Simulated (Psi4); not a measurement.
# CH3F3Si (methyltrifluorosilane) at CCSD(T)/6-31G(d) (spherical functions)

Aim: the energy change on altering one bond length of CH3F3Si (methyltrifluorosilane) at CCSD(T)/6-31G* (spherical functions), from 2 runs. 

The results are computed with Psi4 1.11.

2 further runs of the same task are left out: 2 set aside as unsound or not needed.

### 1 Starting point

CH3F3Si: 8 atoms, total charge 0, spin state singlet. As SMILES, `C[Si](F)(F)F`. Geometry: relaxed at PBE0-D4/def2-TZVP.

Bond lengths: C1–Si2 1.828 Å, Si2–F3 1.579 Å, Si2–F4 1.579 Å, Si2–F5 1.579 Å, C1–H6 1.092 Å, C1–H7 1.092 Å, C1–H8 1.092 Å. Some angles: C1–Si2–F3 111.8°, C1–Si2–F4 111.8°, C1–Si2–F5 111.8°, F3–Si2–F4 107.1°, F3–Si2–F5 107.1°, F4–Si2–F5 107.1°, Si2–C1–H6 110.5°, Si2–C1–H7 110.5°, Si2–C1–H8 110.5°, H6–C1–H7 108.4°.

### 2 A single-point energy at CCSD(T)/6-31G(d) (spherical functions)

Contents of run_ase.py:

```python
import numpy as np
from ase.calculators.psi4 import Psi4
from ase import Atoms

atoms = Atoms(['C', 'Si', 'F', 'F', 'F', 'H', 'H', 'H'], positions=[
    [-0.805300, -0.182700, 0.524000],
    [0.702800, 0.141500, -0.456400],
    [1.973400, -0.547200, 0.179200],
    [0.569400, -0.403000, -1.932400],
    [1.014000, 1.686000, -0.557800],
    [-1.002200, -1.255200, 0.579500],
    [-0.690300, 0.199900, 1.540100],
    [-1.669800, 0.303700, 0.067900],
])
calc = Psi4(atoms=atoms, method='ccsd(t)', basis='6-31G*', memory='1600MB', num_threads=1, charge=0, multiplicity=1, label='psi4-calc')
calc.psi4.set_options({'puream': True, 'e_convergence': 1e-09, 'd_convergence': 1e-08, 'scf_type': 'pk', 'num_frozen_docc': 9})
atoms.calc = calc

print(f'energy: {atoms.get_potential_energy():.6f} eV')
```

Started as:

```console
$ python run_ase.py
```

psi4-calc.dat:

```text
[...]
  Running in c1 symmetry.
[...]
  Nuclear repulsion =  263.834403530790382
[...]
  Multiplicity = 1
[...]
  Nalpha       = 25
  Nbeta        = 25
[...]
    Number of basis functions: 80
[...]
   @RHF iter   1:  -626.95935342826306   -1.01997e+00   6.39497e-03 DIIS/ADIIS
[...]
   @RHF iter  10:  -627.06801620191231   -2.61480e-12   4.40330e-09 DIIS
[...]
    Orbital Energies [Eh]
    ---------------------
    Doubly Occupied:
       1A    -68.888002     2A    -26.306453     3A    -26.306443
       4A    -26.306423     5A    -11.234540     6A     -6.232294
       7A     -4.340933     8A     -4.340932     9A     -4.338328
      10A     -1.626687    11A     -1.597477    12A     -1.597450
      13A     -0.985645    14A     -0.808014    15A     -0.736335
      16A     -0.736324    17A     -0.708849    18A     -0.683992
      19A     -0.683988    20A     -0.658175    21A     -0.658161
      22A     -0.640453    23A     -0.584178    24A     -0.584141
      25A     -0.518977
[...]
  @RHF Final Energy:  -627.06801620191231
   => Energetics <=
    Nuclear Repulsion Energy =            263.8344035307903823
    One-Electron Energy =               -1397.5984471523838693
    Two-Electron Energy =                 506.6960274196810019
    Total Energy =                       -627.0680162019123145
[...]
 Multipole Moments:
 ------------------------------------------------------------------------------------
     Multipole            Electronic (a.u.)      Nuclear  (a.u.)        Total (a.u.)
 ------------------------------------------------------------------------------------
 L = 1.  Multiply by 2.5417464519 to convert [e a0] to [Debye]
 Dipole X            :          5.6939665           -6.4951306           -0.8011641
 Dipole Y            :          1.2241556           -1.3962588           -0.1721032
 Dipole Z            :         -3.7017790            4.2228542            0.5210752
 Magnitude           :                                                    0.9710833
[...]
      * MP2 total energy                      = -627.789940542901832
[...]
      * CCSD total energy                     = -627.811287384022989
[...]
      * CCSD(T) total energy                  = -627.824830615719520
```

On the terminal:

```text
energy: -17083.983822 eV
```

Wall time 25 s (1 thread of Intel Xeon Platinum 8488C (Sapphire Rapids), shared host); peak memory 0.45 GiB.

### 3 The distorted shape, same level

Contents of calc.py:

```python
import psi4

psi4.set_memory(1600000000)
psi4.set_num_threads(1)
psi4.core.set_output_file('psi4.out', False)

geom = psi4.geometry("""
C     -1.821778     0.368259     0.015521
Si    -0.313678     0.692459    -0.964879
F      1.973400    -0.547200     0.179200
F     -0.447078     0.147959    -2.440879
F     -0.002478     2.236959    -1.066279
H     -2.018678    -0.704241     0.071021
H     -1.706778     0.750859     1.031621
H     -2.686278     0.854659    -0.440579
symmetry c1
""")

options = {'basis': '6-31G*', 'puream': True, 'e_convergence': 1e-09, 'd_convergence': 1e-08, 'scf_type': 'pk', 'num_frozen_docc': 9}
psi4.set_options(options)

e_tot = psi4.energy('ccsd(t)')
print('E =', round(e_tot, 9))
```

Started as:

```console
$ python calc.py
```

psi4.out:

```text
[...]
  Running in c1 symmetry.
[...]
  Nuclear repulsion =  231.088403406330514
[...]
  Multiplicity = 1
[...]
  Nalpha       = 25
  Nbeta        = 25
[...]
    Number of basis functions: 80
[...]
   @RHF iter   1:  -626.62905963644982   -1.26502e+00   8.24457e-03 ADIIS/DIIS
[...]
   @RHF iter  13:  -626.82837956755645   -8.94715e-11   9.27520e-09 DIIS
[...]
    Orbital Energies [Eh]
    ---------------------
    Doubly Occupied:
       1A    -68.990064     2A    -26.370532     3A    -26.370502
       4A    -26.116629     5A    -11.295444     6A     -6.329034
       7A     -4.436468     8A     -4.436429     9A     -4.433970
      10A     -1.675972    11A     -1.655820    12A     -1.340175
      13A     -1.038741    14A     -0.846578    15A     -0.781077
      16A     -0.756170    17A     -0.748710    18A     -0.721703
      19A     -0.708509    20A     -0.640143    21A     -0.633706
      22A     -0.592240    23A     -0.455402    24A     -0.455008
      25A     -0.403809
[...]
  @RHF Final Energy:  -626.82837956755645
   => Energetics <=
    Nuclear Repulsion Energy =            231.0884034063305137
    One-Electron Energy =               -1331.3678946058048496
    Two-Electron Energy =                 473.4511116319177972
    Total Energy =                       -626.8283795675564534
[...]
 Multipole Moments:
 ------------------------------------------------------------------------------------
     Multipole            Electronic (a.u.)      Nuclear  (a.u.)        Total (a.u.)
 ------------------------------------------------------------------------------------
 L = 1.  Multiply by 2.5417464519 to convert [e a0] to [Debye]
 Dipole X            :          4.5748232           -7.4548303           -2.8800071
 Dipole Y            :          1.6817237           -0.8760752            0.8056485
 Dipole Z            :         -4.0350899            3.7427778           -0.2923121
 Magnitude           :                                                    3.0048223
[...]
      * MP2 total energy                      = -627.578606040270301
[...]
      * CCSD total energy                     = -627.598279127745400
[...]
      * CCSD(T) total energy                  = -627.620232084671557
```

Standard output:

```text
E = -627.620232085
```

It took 31 s on 1 thread of Intel Xeon Platinum 8488C (Sapphire Rapids), shared host; peak memory 0.43 GiB.

### 4 Summary of results

Level: CCSD(T)/6-31G* (spherical functions), 9 core orbitals frozen.

| quantity | value |
| --- | --- |
| first shape: total energy | -627.82483 Eh |
| first shape: HOMO energy (Hartree–Fock orbitals) | -14.12 eV |
| first shape: LUMO energy (Hartree–Fock orbitals) | 5.07 eV |
| first shape: HOMO–LUMO gap (Hartree–Fock orbitals) | 19.19 eV |
| first shape: correlation energy (9 core orbitals frozen) | -756.8 mEh |
| first shape: (T) correction | -13.54 mEh |
| first shape: T1 diagnostic | 0.012 |
| distorted shape: total energy | -627.62023 Eh |
| distorted shape: HOMO energy (Hartree–Fock orbitals) | -10.99 eV |
| distorted shape: LUMO energy (Hartree–Fock orbitals) | -0.35 eV |
| distorted shape: HOMO–LUMO gap (Hartree–Fock orbitals) | 10.64 eV |
| distorted shape: correlation energy (9 core orbitals frozen) | -791.9 mEh |
| distorted shape: (T) correction | -21.95 mEh |
| distorted shape: T1 diagnostic | 0.032 |
| energy change with the Si2–F3 bond stretched from 1.579 to 2.842 Å | 5.567 eV |

With the Si2–F3 bond stretched from 1.579 to 2.842 Å the energy rises by 5.57 eV (128 kcal/mol). The first shape isn't relaxed at this level, so the change isn't measured from a minimum. A restricted reference can't describe the breaking bond well at this length. The triples (first shape) make up 1.8 % of the correlation energy. The T1 diagnostic (distorted shape) of 0.032 is above the customary mark for such species, so a single reference may not serve. The triples (distorted shape) make up 2.8 % of the correlation energy.
